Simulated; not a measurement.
**C3H7ClSi: vertical spin-state energies from a Python script**

Wanted for C3H7ClSi: vertical spin-state energies. SMILES: C=CC[SiH2]Cl.

All numbers are computed with an electronic-structure code, driven from Python. Level of theory: PBE0/def2-TZVP.

## Step 1: The system

Bond lengths: C1–C2 1.292 Å, C2–C3 1.487 Å, C3–Si4 1.916 Å, Si4–Cl5 1.984 Å, C1–H6 1.099 Å, C1–H7 1.114 Å, C2–H8 1.073 Å, C3–H9 1.116 Å, C3–H10 1.062 Å, Si4–H11 1.510 Å, Si4–H12 1.519 Å. Angles (14 of 18 angles, heavy atoms first): C1–C2–C3 123.2°, C2–C3–Si4 117.8°, C3–Si4–Cl5 111.2°, C1–C2–H8 120.7°, C3–C2–H8 116.0°, C2–C1–H6 123.2°, C2–C1–H7 122.1°, C2–C3–H9 108.0°, C2–C3–H10 113.0°, Si4–C3–H9 102.7°, Si4–C3–H10 106.9°, C3–Si4–H11 110.0°, C3–Si4–H12 108.6°, Cl5–Si4–H11 111.3°.

No structure file is read: the coordinates are typed or built in the script.

## Step 2: The code

spin_c3h7clsi.py

```python
"""Gap between spin states of C3H7ClSi at one geometry."""

import dft as az
from ase import Atoms

SETTINGS = {
    "basis_set": "def2-TZVP",
    "functional": "pbe0",
}

atoms = Atoms(["C", "C", "C", "Si", "Cl", "H", "H", "H", "H", "H", "H", "H"], positions=[
    (-1.7583, -0.9477, -0.7882),
    (-0.7522, -0.8908, 0.0202),
    (0.5361, -0.2356, -0.328),
    (1.1518, 1.1821, 0.8038),
    (2.9293, 1.8455, 0.2224),
    (-2.7273, -1.3867, -0.5127),
    (-1.7577, -0.4239, -1.7716),
    (-0.7874, -1.3829, 0.9735),
    (1.347, -0.9958, -0.2329),
    (0.5579, 0.132, -1.3239),
    (1.1805, 0.7211, 2.241),
    (0.1573, 2.3274, 0.7304),
])
c3h7clsi = az.Crystal.molecule_from_ase(atoms)

model = (
    c3h7clsi.calculation()
    .basis(gaussian=SETTINGS["basis_set"])
    .functional(SETTINGS["functional"])
)
found = {}
for unpaired in [0, 2]:
    r = model.spin("collinear", total=unpaired).run(threads=1).report
    s = unpaired / 2
    found[unpaired] = r["free_energy_ev"]
    print(f"2S+1 = {unpaired + 1}: E = {found[unpaired]:.5f} eV, <S^2> = {abs(r['mean_field']['state']['spin_squared']):.3f} (pure state {s * (s + 1):.2f})")
lowest = min(found, key=found.get)
for unpaired, e in found.items():
    print(f"multiplicity {unpaired + 1}: {23.060548 * (e - found[lowest]):.1f} kcal/mol above the lowest")
```

## Step 3: The run

On the command line:

```sh
$ python spin_c3h7clsi.py
```

The log of the run:

```text
2S+1 = 1: E = -23616.47035 eV, <S^2> = 0.000 (pure state 0.00)
2S+1 = 3: E = -23611.99038 eV, <S^2> = 2.009 (pure state 2.00)
multiplicity 1: 0.0 kcal/mol above the lowest
multiplicity 3: 103.3 kcal/mol above the lowest
```

Wall time 31 s (1 thread of Arm Neoverse V2, shared host); peak memory 0.71 GiB.

## Step 4: The engine's runs

The 2 runs, in the order started:

| run | 2S+1 | energy from run 1 (eV) | <S²> | SCF cycles | CPU time (s) |
| --- | --- | --- | --- | --- | --- |
| 1 | 1 | 0.0000 | 0.00 | 18 | 15 |
| 2 | 3 | 4.4800 | 2.01 | 22 | 16 |

## Step 5: Summary of results

```
        quantity             value
   runs compared                 2
          lowest  run 1 (2S+1 = 1)
next above it by          4.480 eV
```

In words: In order: multiplicity 1 (+0.00 eV) and multiplicity 3 (+4.48 eV), all at the one geometry. The geometry is a force-field or estimated start, not a minimum of this method, and the basis set is short of its limit. All parts are taken at fixed geometry, without zero-point energy.
